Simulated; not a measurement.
# Zr3H2: a trial structure relaxed, part 2 of 2

Where does Zr3H2 go from the start given, A-type sesquioxide type (P-3m1, No. 164)?

DFT PBE, scalar-relativistic, plane waves, PAW. Earlier steps stand in the parts before.

**4. Full relaxation**

input.yaml

```yaml
crystal:
  lattice:
    - [3.2279065835, 0.0, 0.0]
    - [-1.6139532918, 2.7954491024, 0.0]
    - [0.0, 0.0, 7.9951288166]
  atoms:
    - { symbol: Zr, position: [0.0, 0.0, 0.0] }
    - { symbol: Zr, position: [0.3333333333, 0.6666666667, 0.661669622] }
    - { symbol: Zr, position: [0.6666666667, 0.3333333333, 0.338330378] }
    - { symbol: H, position: [0.3333333333, 0.6666666667, 0.1613000666] }
    - { symbol: H, position: [0.6666666667, 0.3333333333, 0.8386999334] }
basis:
  ecutwfc: 420
kpoints:
  mp_grid: { grid: [12, 12, 6] }
hamiltonian:
  xc: pbe
scf:
  occupations: { method: gaussian, width: 0.1 }
output:
  forces: true
  stress: true
  eigenvalues: true
relax:
  adjacent_minimum: "off"
  f_tol: 0.01
  max_steps: 80
  cell: { stress_tol: 0.05 }
```

Run with:

```sh
$ dft run input.yaml --threads 1 --pin off --max-ram 2560MiB --backend cpu --events-out ev --progress --plain --runs-dir out
```

The log of the run:

```text
Warning: RAYON_NUM_THREADS=1 ignored (pool sized by the plan → 1); use --threads N
Engine: dft, aarch64-unknown-linux-gnu
Pseudopotentials: kind: paw
Pseudopotential: Zr, paw, valence charge 12, recommended cutoff 420 eV (normal), Zr.paw
Pseudopotential: H, paw, valence charge 1, recommended cutoff 420 eV (normal), H.paw
Functional definition: PBE
  parameter kappa = 0.804
  parameter beta = 0.06672455060314922
  exchange = pbe_x(kappa = kappa, mu = beta*pi^2/3)
  correlation = pbe_c(beta = beta)
Crystal: 5 atoms, lattice volume = 72.144 Å³
Basis set: ecut = 420 eV, 1443 PW (Γ), exchange–correlation on 48×48×108 points (8 copies of the dense FFT grid, shifted against one another)
Bands: 24, of which v1, the nominal top of the filled ones, is band 19 counted from 1 (18 counted from 0)
Symmetry: 12 space group operations
Space group: P-3m1 (ITA 164), of the structure as read, at distance tolerance 4.2e-5 Å
k-points: 100 of 864
Non-local potential: Zr, projectors of the file, l = 0: 3, l = 1: 2, l = 2: 2, l = 3: 2
Non-local potential: H, projectors of the file, l = 0: 2, l = 1: 1
PAW form: soft (Blöchl's): semilocal exchange-correlation on the pseudo side does not see the compensation charge
PAW one-centre angular grid: Zr, 590 points (default); XC on 64 Gauss nodes
PAW one-centre angular grid: H, 110 points (default); XC on 64 Gauss nodes
Initial density: superposition of atomic densities (neutral atoms: chi_scale 0, normalization atom), corrected by the library's trained network
Initial wavefunctions: pseudopotential atomic-orbital guess
Functional: x = pbe(κ = 0.804, μ = 0.2195149727645171), c = pbe(β = 0.06672455060314922)
SCF iter   1: F=—  HF=-12584.506725 eV  |F-HF|=—  |Δ(HF+E_count)|=         —  Δρ=4.40e-3  dr2=3.68e-2  ethr=1.77e-3  ⟨swp⟩=4.2  Hψ=8946  notcnv=0
preconditioner: auto → Kerker (q_TF=auto, 2.452 Å⁻¹)  [metal: Δε(μ)=0.004 eV  Ē_g=4.056 eV  σ=0.100 eV  W_gap=0.02  n_scr=24 (ndim 8)  ℏωp=16.4 eV  f_vac=0.000  D(μ)=5.72/eV (n_scr^D=50)]
SCF iter   2: F=—  HF=-12584.504534 eV  |F-HF|=—  |Δ(HF+E_count)|=   2.19e-3  Δρ=2.84e-3  dr2=8.50e-3  ethr=9.68e-5  ⟨swp⟩=1.0  Hψ=3200  notcnv=0
SCF iter   3: F=—  HF=-12584.504003 eV  |F-HF|=—  |Δ(HF+E_count)|=   5.31e-4  Δρ=8.17e-4  dr2=1.93e-3  ethr=2.24e-5  ⟨swp⟩=2.0  Hψ=2532  notcnv=0
SCF iter   4: F=—  HF=-12584.503792 eV  |F-HF|=—  |Δ(HF+E_count)|=   2.11e-4  Δρ=2.11e-4  dr2=2.45e-5  ethr=5.07e-6  ⟨swp⟩=1.8  Hψ=2496  notcnv=0
SCF iter   5: F=—  HF=-12584.503801 eV  |F-HF|=—  |Δ(HF+E_count)|=   8.22e-6  Δρ=3.96e-5  dr2=8.19e-7  ethr=6.44e-8  ⟨swp⟩=2.8  Hψ=4395  notcnv=0
SCF iter   6: F=-12584.503801 eV  HF=-12584.503801 eV  |F-HF|=2.12e-8  |Δ(HF+E_count)|=   4.25e-8  Δρ=1.08e-5  dr2=8.96e-8  ethr=2.63e-10  ⟨swp⟩=5.4  Hψ=10193  notcnv=0
SCF 1 converged in 6 iterations: F = -12584.503801 eV  dr2 = 8.96e-8
relax step   1: F+E_penalty+E_count = -12584.50380062 eV  Δ(F+E_penalty+E_count) = +0.000e0 eV  max|allowed force component| = 3.455e-2 eV/Å  Δτ_max = 0.0000 Å  P = -0.215 GPa  Ω = 72.144 Å³  (6 SCF iters, dr2 threshold 1.00e-7 eV, accepted)
Crystal: 5 atoms, lattice volume = 71.138 Å³
Basis set: ecut = 420 eV, 1395 PW (Γ), exchange–correlation on 48×48×108 points (8 copies of the dense FFT grid, shifted against one another)
Initial density: handed on by an earlier stage of this run
Initial wavefunctions: those handed on with the density
iter 1 solved again at ethr=8.89e-4 eV; its pass at ethr=3.10e-3 eV (dr2=3.38e-1 eV) is discarded
SCF iter   1: F=—  HF=-12584.497278 eV  |F-HF|=—  |Δ(HF+E_count)|=         —  Δρ=7.64e-3  dr2=3.58e-1  ethr=8.89e-4  ⟨swp⟩=1.0  Hψ=14025  notcnv=0
eigensolver tolerance schedule calibrated: the retry pair's looser diagonalisation under-reported the residual by θ = 0.06 (0.11/decade); ethr = c·dr2/N_el runs at the constant in force after the calibration composes with the one it found (an armed cap, an earlier calibration), c = 8.9e-2
preconditioner: auto → Kerker (q_TF=auto, 2.458 Å⁻¹)  [metal: Δε(μ)=0.008 eV  Ē_g=4.087 eV  σ=0.100 eV  W_gap=0.05  n_scr=24 (ndim 8)  ℏωp=16.5 eV  f_vac=0.000  D(μ)=5.52/eV (n_scr^D=50)]
SCF iter   2: F=—  HF=-12584.475479 eV  |F-HF|=—  |Δ(HF+E_count)|=   2.18e-2  Δρ=3.41e-3  dr2=3.59e-2  ethr=8.38e-4  ⟨swp⟩=1.1  Hψ=2409  notcnv=0
SCF iter   3: F=—  HF=-12584.471222 eV  |F-HF|=—  |Δ(HF+E_count)|=   4.26e-3  Δρ=1.35e-3  dr2=5.95e-3  ethr=8.39e-5  ⟨swp⟩=1.0  Hψ=2400  notcnv=0
SCF iter   4: F=—  HF=-12584.470313 eV  |F-HF|=—  |Δ(HF+E_count)|=   9.09e-4  Δρ=2.38e-4  dr2=4.56e-5  ethr=1.39e-5  ⟨swp⟩=2.0  Hψ=2852  notcnv=0
SCF iter   5: F=—  HF=-12584.470300 eV  |F-HF|=—  |Δ(HF+E_count)|=   1.31e-5  Δρ=3.92e-5  dr2=1.71e-6  ethr=1.07e-7  ⟨swp⟩=2.0  Hψ=2834  notcnv=0
SCF iter   6: F=-12584.470299 eV  HF=-12584.470299 eV  |F-HF|=7.37e-8  |Δ(HF+E_count)|=   4.46e-7  Δρ=8.18e-6  dr2=1.08e-7  ethr=1.17e-9  ⟨swp⟩=5.7  Hψ=10358  notcnv=0
SCF 2 converged in 6 iterations: F = -12584.470299 eV  dr2 = 1.08e-7
relax step   2: F+E_penalty+E_count = -12584.47029921 eV  Δ(F+E_penalty+E_count) = +3.350e-2 eV  max|allowed force component| = 5.552e-1 eV/Å  Δτ_max = 0.0541 Å  P = +1.350 GPa  Ω = 71.138 Å³  energy of the carried Pulay correction = +4.409e-4 eV  (6 SCF iters, dr2 threshold 5.00e-7 eV, rejected (line search))
Crystal: 5 atoms, lattice volume = 72.006 Å³
Basis set: ecut = 420 eV, 1419 PW (Γ), exchange–correlation on 48×48×108 points (8 copies of the dense FFT grid, shifted against one another)
iter 1 solved again at ethr=8.63e-4 eV; its pass at ethr=3.10e-3 eV (dr2=3.28e-1 eV) is discarded
SCF iter   1: F=—  HF=-12584.529031 eV  |F-HF|=—  |Δ(HF+E_count)|=         —  Δρ=7.11e-3  dr2=3.18e-1  ethr=8.63e-4  ⟨swp⟩=1.0  Hψ=13806  notcnv=0
preconditioner: auto → Kerker (q_TF=auto, 2.453 Å⁻¹)  [metal: Δε(μ)=0.008 eV  Ē_g=4.083 eV  σ=0.100 eV  W_gap=0.04  n_scr=24 (ndim 8)  ℏωp=16.4 eV  f_vac=0.000  D(μ)=5.43/eV (n_scr^D=50)]
SCF iter   2: F=—  HF=-12584.509582 eV  |F-HF|=—  |Δ(HF+E_count)|=   1.94e-2  Δρ=3.21e-3  dr2=3.50e-2  ethr=8.37e-4  ⟨swp⟩=1.1  Hψ=2406  notcnv=0
SCF iter   3: F=—  HF=-12584.505511 eV  |F-HF|=—  |Δ(HF+E_count)|=   4.07e-3  Δρ=1.22e-3  dr2=5.56e-3  ethr=9.22e-5  ⟨swp⟩=1.0  Hψ=2400  notcnv=0
SCF iter   4: F=—  HF=-12584.504701 eV  |F-HF|=—  |Δ(HF+E_count)|=   8.10e-4  Δρ=2.30e-4  dr2=4.37e-5  ethr=1.46e-5  ⟨swp⟩=2.0  Hψ=2807  notcnv=0
SCF iter   5: F=—  HF=-12584.504694 eV  |F-HF|=—  |Δ(HF+E_count)|=   6.49e-6  Δρ=4.06e-5  dr2=1.87e-6  ethr=1.15e-7  ⟨swp⟩=2.0  Hψ=2834  notcnv=0
SCF iter   6: F=—  HF=-12584.504694 eV  |F-HF|=—  |Δ(HF+E_count)|=   8.46e-7  Δρ=8.86e-6  dr2=1.46e-7  ethr=4.93e-9  ⟨swp⟩=2.0  Hψ=2774  notcnv=0
SCF iter   7: F=—  HF=-12584.504694 eV  |F-HF|=—  |Δ(HF+E_count)|=   1.56e-8  Δρ=1.29e-6  dr2=1.64e-9  ethr=3.83e-10  ⟨swp⟩=2.1  Hψ=2725  notcnv=0
SCF iter   8: F=—  HF=-12584.504694 eV  |F-HF|=—  |Δ(HF+E_count)|=  1.04e-10  Δρ=2.67e-7  dr2=6.72e-11  ethr=4.32e-12  ⟨swp⟩=2.4  Hψ=4214  notcnv=0
SCF iter   9: F=-12584.504694 eV  HF=-12584.504694 eV  |F-HF|=5.46e-12  |Δ(HF+E_count)|=  3.64e-12  Δρ=4.60e-8  dr2=2.68e-12  ethr=1.00e-12  ⟨swp⟩=4.2  Hψ=7267  notcnv=0
SCF 3 converged in 9 iterations: F = -12584.504694 eV  dr2 = 2.68e-12
relax step   3: F+E_penalty+E_count = -12584.50469360 eV  Δ(F+E_penalty+E_count) = -8.930e-4 eV  max|allowed force component| = 1.036e-2 eV/Å  Δτ_max = 0.0045 Å  P = -0.014 GPa  Ω = 72.006 Å³  energy of the carried Pulay correction = +6.009e-5 eV  (9 SCF iters, accepted)
Crystal: 5 atoms, lattice volume = 72.003 Å³
iter 1 solved again at ethr=7.68e-7 eV; its pass at ethr=3.10e-3 eV (dr2=2.92e-4 eV) is discarded
SCF iter   1: F=—  HF=-12584.504765 eV  |F-HF|=—  |Δ(HF+E_count)|=         —  Δρ=2.70e-4  dr2=2.92e-4  ethr=7.68e-7  ⟨swp⟩=1.0  Hψ=11422  notcnv=0
preconditioner: auto → Kerker (q_TF=auto, 2.453 Å⁻¹)  [metal: Δε(μ)=0.004 eV  Ē_g=4.069 eV  σ=0.100 eV  W_gap=0.02  n_scr=24 (ndim 8)  ℏωp=16.4 eV  f_vac=0.000  D(μ)=5.59/eV (n_scr^D=50)]
SCF iter   2: F=—  HF=-12584.504747 eV  |F-HF|=—  |Δ(HF+E_count)|=   1.77e-5  Δρ=1.39e-4  dr2=2.56e-5  ethr=7.68e-7  ⟨swp⟩=1.0  Hψ=2403  notcnv=0
SCF iter   3: F=—  HF=-12584.504746 eV  |F-HF|=—  |Δ(HF+E_count)|=   1.33e-6  Δρ=5.62e-5  dr2=4.03e-6  ethr=6.74e-8  ⟨swp⟩=1.0  Hψ=2400  notcnv=0
SCF iter   4: F=—  HF=-12584.504746 eV  |F-HF|=—  |Δ(HF+E_count)|=   3.64e-7  Δρ=7.24e-6  dr2=2.35e-8  ethr=1.06e-8  ⟨swp⟩=2.2  Hψ=3038  notcnv=0
SCF iter   5: F=-12584.504746 eV  HF=-12584.504746 eV  |F-HF|=1.24e-9  |Δ(HF+E_count)|=   6.38e-9  Δρ=1.15e-6  dr2=2.00e-9  ethr=1.76e-11  ⟨swp⟩=4.1  Hψ=8597  notcnv=0
SCF 4 converged in 5 iterations: F = -12584.504746 eV  dr2 = 2.00e-9
relax step   4: F+E_penalty+E_count = -12584.50474579 eV  Δ(F+E_penalty+E_count) = -5.220e-5 eV  max|allowed force component| = 6.337e-3 eV/Å  Δτ_max = 0.0038 Å  P = -0.018 GPa  Ω = 72.003 Å³  energy of the carried Pulay correction = +6.152e-5 eV  (5 SCF iters, dr2 threshold 6.70e-9 eV, accepted)
Initial wavefunctions: pseudopotential atomic-orbital guess (no wavefunctions were taken with the density)
iter 1 solved again at ethr=3.93e-8 eV; its pass at ethr=3.10e-3 eV (dr2=1.50e-5 eV) is discarded
SCF iter   1: F=—  HF=-12584.504688 eV  |F-HF|=—  |Δ(HF+E_count)|=         —  Δρ=6.82e-6  dr2=5.63e-9  ethr=3.93e-8  ⟨swp⟩=3.0  Hψ=16113  notcnv=0
preconditioner: auto → Kerker (q_TF=auto, 2.453 Å⁻¹)  [metal: Δε(μ)=0.005 eV  Ē_g=4.069 eV  σ=0.100 eV  W_gap=0.03  n_scr=24 (ndim 8)  ℏωp=16.4 eV  f_vac=0.000  D(μ)=5.58/eV (n_scr^D=50)]
SCF iter   2: F=—  HF=-12584.504690 eV  |F-HF|=—  |Δ(HF+E_count)|=   1.79e-6  Δρ=3.63e-6  dr2=1.27e-9  ethr=1.48e-11  ⟨swp⟩=2.8  Hψ=4452  notcnv=0
SCF iter   3: F=—  HF=-12584.504690 eV  |F-HF|=—  |Δ(HF+E_count)|=   5.78e-9  Δρ=7.01e-7  dr2=1.65e-10  ethr=3.34e-12  ⟨swp⟩=2.2  Hψ=3248  notcnv=0
SCF iter   4: F=-12584.504690 eV  HF=-12584.504690 eV  |F-HF|=1.82e-12  |Δ(HF+E_count)|=  1.76e-10  Δρ=1.30e-7  dr2=1.05e-11  ethr=1.00e-12  ⟨swp⟩=4.2  Hψ=7425  notcnv=0
SCF 5 converged in 4 iterations: F = -12584.504690 eV  dr2 = 1.05e-11
relax step   5: F+E_penalty+E_count = -12584.50469000 eV  Δ(F+E_penalty+E_count) = +5.580e-5 eV  max|allowed force component| = 6.313e-3 eV/Å  Δτ_max = 0.0000 Å  P = -0.019 GPa  Ω = 72.003 Å³  stress off target by 2.14e-2 GPa  SCF on the basis re-selected at this cell (its energy is not comparable with the rows above)  (4 SCF iters)
basis re-selected at this cell: Δ(F+E_penalty+E_count) = +5.580e-5 eV, ΔP = -0.001 GPa vs the last step (what re-selecting the basis moved, of the pressure what is left beyond the Pulay correction that the steps carried, after the strain that the cell walked since its last selection, with what the two solves' SCF thresholds leave and, on support functions, any second-order correction that the steps lacked; it is no measure of the basis error at this ecutwfc). This SCF's stress stands 2.14e-2 GPa from its target on what of the cell is left free (relax.cell.stress_tol is 5.00e-2 GPa) and its largest allowed force component is 6.31e-3 eV/Å (relax.f_tol is 1.00e-2 eV/Å): within both
SCF converged after 4 iterations
Free energy (F): -12584.504690 eV
Harris-Foulkes:  -12584.504690 eV  (|F-HF|=1.82e-12)
Internal energy: -12584.476785 eV  (E = F + TS)
E sigma→0 (E₀):  -12584.490738 eV
Entropy (-TS):   -0.027905 eV (-5.581 meV/atom)
Fermi energy:    14.029377 eV
--- Per-component energies (eV) ---
  E_band       = -278.423760
  E_kinetic    = 1028.002836
  E_local      = -1846.965538  (includes V_loc(G=0)·N_el)
  E_nonlocal   = 242.965591
  E_hartree    = 568.943392
  E_xc         = -504.213846
  E_vxc        = -597.821266  (∫ρ·V_xc dr)
  E_paw        = -8863.141952  (= ΣΔE_a)
  E_vpaw       = -242.490019  (= ΣTr[D̂ρ^β])
  E_aug_tail   = -0.002172  (compensation charges beyond the density's cutoff)
  E_ewald      = -3210.065095
  E_smearing   = -0.027905  (= −TS)
  E_closure    = 0.000000  (closes the sum)
  Σ components = -12584.504690   (vs F -12584.504690, Δ=0.00e0)
--- Forces (eV/Å), atoms counted from 1 ---
  atom   1  Zr    -0.00000000     0.00000000     0.00000000
  atom   2  Zr     0.00000000     0.00000000     0.00631313
  atom   3  Zr    -0.00000000    -0.00000000    -0.00631313
  atom   4  H      0.00000000     0.00000000     0.00345068
  atom   5  H     -0.00000000    -0.00000000    -0.00345068
  max |Σ_I F_I| component: 1.85e-17 eV/Å
--- Stress (GPa, compression-positive) ---
       -0.021363       0.000000       0.000000
       -0.000000      -0.021363       0.000000
        0.000000       0.000000      -0.013226
  P = ⅓ Tr σ = -0.0187 GPa (-0.187 kbar)
--- Band table (eV; the first three rows and the last of 100) ---
  k-point 0: bands = ["-34.7530", "-34.6745", "-34.6356", "-13.0302", "-13.0242", "-12.4282", "-12.4282", "-12.3911", "-12.3911", "-12.3304", "-12.3089", "-12.3089", "5.8729", "8.0199", "10.2018", "12.2365", "13.4896", "14.6641", "14.6641", "14.8309", "14.8825", "14.8825", "14.9023", "14.9023"]
  k-point 1: bands = ["-34.7496", "-34.6836", "-34.6300", "-13.1422", "-12.8840", "-12.4322", "-12.4322", "-12.3849", "-12.3849", "-12.3591", "-12.3112", "-12.3112", "5.9261", "7.8776", "10.3486", "12.1482", "13.5620", "14.5833", "14.5833", "14.7558", "14.9122", "14.9122", "15.0148", "15.0148"]
  k-point 2: bands = ["-34.7400", "-34.7010", "-34.6221", "-13.2163", "-12.7304", "-12.4394", "-12.4381", "-12.4381", "-12.3736", "-12.3736", "-12.3165", "-12.3165", "6.0508", "7.6018", "10.6450", "11.9487", "13.7306", "14.4869", "14.4869", "14.5766", "15.0193", "15.0193", "15.1348", "15.1348"]
  k-point 99: bands = ["-34.6145", "-34.5775", "-34.5775", "-13.0436", "-13.0436", "-12.9970", "-12.8216", "-12.8216", "-12.7543", "-12.6046", "-12.5537", "-12.5537", "8.2649", "8.2649", "12.5437", "12.5903", "12.5903", "12.6634", "13.6850", "13.7808", "13.7808", "15.6826", "15.6826", "16.3301"]
--- Relaxed structure (4 steps of the walk, 3 accepted, 1 SCFs on fresh bases) ---
  F+E_penalty+E_count = -12584.50469000 eV   max|allowed force component| = 6.313e-3 eV/Å   (the final SCF, on the basis selected at the relaxed cell)
  cell:  # Å, volume = 72.0025 Å³
    - [3.2305169637959734, 2.8890860850784103e-11, -1.64814951214616e-19]
    - [-1.615258481923007, 2.797709757989441, -6.5925980484826175e-19]
    - [-4.0822642530182217e-19, -2.1212067289179975e-18, 7.966601364222068]
  atoms:
    - { symbol: Zr, position: [1.1133765723117863e-34, 5.511615125367451e-35, 2.1697254863174473e-20] }
    - { symbol: Zr, position: [0.33333333333333337, 0.6666666666666667, 0.661120487390029] }
    - { symbol: Zr, position: [0.6666666666666665, 0.33333333333333337, 0.338879512609971] }
    - { symbol: H, position: [0.33333333333333337, 0.6666666666666667, 0.16233446495719753] }
    - { symbol: H, position: [0.6666666666666665, 0.33333333333333337, 0.8376655350428026] }
```

It took 40 s on 1 thread of Arm Neoverse V2, shared host; peak memory 0.43 GiB.

Step by step:

```
step  energy from step 1 (eV/cell)  largest force component (eV/Å)  pressure (GPa)  volume (Å³)
   1                        0.0000                          0.0345           -0.22        72.14
   2                        0.0335                          0.5552            1.35        71.14
   3                       -0.0009                          0.0104           -0.01        72.01
   4                       -0.0009                          0.0063           -0.02        72.00
   5                       -0.0009                          0.0063           -0.02        72.00
```

Step 1 is the start. Step 5 repeats the geometry before it on a plane-wave basis chosen anew for that cell, so its energy need not be comparable with the rows above. Step 2 was tried and not accepted.

|  | before | after | change |
| --- | --- | --- | --- |
| a (Å) | 3.228 | 3.231 | +0.1 % |
| b (Å) | 3.228 | 3.231 | +0.1 % |
| c (Å) | 7.995 | 7.967 | -0.4 % |
| volume (Å³/atom) | 14.43 | 14.40 | -0.2 % |
| shortest distance (Å) | 2.266 | 2.270 | +0.1 % |
| space group (0.01 Å) | P-3m1 | P-3m1 | same |

The run keeps the 12 symmetry operations of the start, so it could not have lowered the symmetry.

**5. Changed: ecutwfc 29.4 Ry**

input.yaml

```yaml
crystal:
  lattice:
    - [3.2305169638, 0.0, 0.0]
    - [-1.6152584819, 2.797709758, 0.0]
    - [0.0, 0.0, 7.9666013642]
  atoms:
    - { symbol: Zr, position: [0.0, 0.0, 0.0] }
    - { symbol: Zr, position: [0.3333333333, 0.6666666667, 0.6611204874] }
    - { symbol: Zr, position: [0.6666666667, 0.3333333333, 0.3388795126] }
    - { symbol: H, position: [0.3333333333, 0.6666666667, 0.162334465] }
    - { symbol: H, position: [0.6666666667, 0.3333333333, 0.837665535] }
basis:
  ecutwfc: "29.4 Ry"
kpoints:
  mp_grid: { grid: [12, 12, 6] }
hamiltonian:
  xc: pbe
scf:
  occupations: { method: gaussian, width: 0.1 }
output:
  forces: true
  eigenvalues: true
  stress: true
```

Run with:

```sh
$ dft run input.yaml --threads 1 --pin off --max-ram 2560MiB --backend cpu --events-out ev --progress --plain --runs-dir out
```

The log of the run, shortened:

```text
Warning: basis.ecutwfc = 400.00737781602356 eV is below the records' recommended 420 eV, and the density's cutoff is lower with it unless basis.ecutrho_ratio is high enough to keep the records' density cutoff: compare with a run at a higher cutoff
Warning: RAYON_NUM_THREADS=1 ignored (pool sized by the plan → 1); use --threads N
[...]
Pseudopotentials: kind: paw
Pseudopotential: Zr, paw, valence charge 12, recommended cutoff 420 eV (normal), Zr.paw
Pseudopotential: H, paw, valence charge 1, recommended cutoff 420 eV (normal), H.paw
Functional definition: PBE
[...]
Crystal: 5 atoms, lattice volume = 72.003 Å³
Basis set: ecut = 400.00737781602356 eV, 1273 PW (Γ), exchange–correlation on 48×48×108 points (8 copies of the dense FFT grid, shifted against one another)
Bands: 24, of which v1, the nominal top of the filled ones, is band 19 counted from 1 (18 counted from 0)
Symmetry: 12 space group operations
Space group: P-3m1 (ITA 164), of the structure as read, at distance tolerance 4.2e-5 Å
k-points: 100 of 864
[...]
SCF iter   1: F=—  HF=-12584.504837 eV  |F-HF|=—  |Δ(HF+E_count)|=         —  Δρ=4.39e-3  dr2=3.39e-2  ethr=1.77e-3  ⟨swp⟩=4.1  Hψ=8914  notcnv=0
[...]
SCF iter   6: F=-12584.501975 eV  HF=-12584.501975 eV  |F-HF|=1.76e-8  |Δ(HF+E_count)|=   4.18e-8  Δρ=1.08e-5  dr2=8.53e-8  ethr=2.63e-10  ⟨swp⟩=5.4  Hψ=10124  notcnv=0
[...]
SCF converged after 6 iterations
Free energy (F): -12584.501975 eV
[...]
E sigma→0 (E₀):  -12584.488023 eV
Entropy (-TS):   -0.027904 eV (-5.581 meV/atom)
Fermi energy:    14.029486 eV
[...]
--- Forces (eV/Å), atoms counted from 1 ---
  atom   1  Zr    -0.00000000     0.00000000     0.00000000
  atom   2  Zr    -0.00000000    -0.00000000     0.00645530
  atom   3  Zr     0.00000000     0.00000000    -0.00645530
  atom   4  H      0.00000000    -0.00000000     0.00325865
  atom   5  H     -0.00000000     0.00000000    -0.00325865
[...]
--- Stress (GPa, compression-positive) ---
       -0.022303      -0.000000       0.000000
       -0.000000      -0.022303       0.000000
        0.000000      -0.000000      -0.013782
  P = ⅓ Tr σ = -0.0195 GPa (-0.195 kbar)
--- Band table (eV; the first three rows and the last of 100) ---
[... band rows left out ...]
[...]
```

Run time: 6.1 s. Hardware: 1 thread of Arm Neoverse V2, shared host; peak memory 0.4 GiB.

```
    run     ending  energy change  pressure (GPa)  gap (eV)  force (eV/Å)  cycles   time
 step 4  converged              0             0.0      0.00          0.01       -   40 s
variant  converged  +0.5 meV/atom             0.0      0.00          0.01       6  6.1 s
```

Changing the cutoff moves the energy by +0.5 meV/atom. The lower cutoff gives the higher energy: the smaller basis describes the state less well. The log warns that the cutoff is under what these potentials recommend, so the shift is basis error.

**6. Results**

The summary covers parts 1 to 2. Changes of volume or cell count from the first structure of part 1.

Formation energies count from the elements, computed with the same settings in runs not shown here.

| quantity | value |
| --- | --- |
| cell | a = 3.231 Å, b = 3.231 Å, c = 7.967 Å, α = 90.00°, β = 90.00°, γ = 120.00° |
| space group | P-3m1 (No. 164) |
| volume | 14.40 Å³/atom |
| gap on the mesh | none (metal) |
| formation energy from the elements | -0.248 eV/atom |

What this shows: The space group stayed P-3m1, and from the first guess the volume went from 11.90 to 14.40 Å³/atom. With -0.25 eV/atom it lies under the elements, which doesn't yet make it stable against other compounds of them.
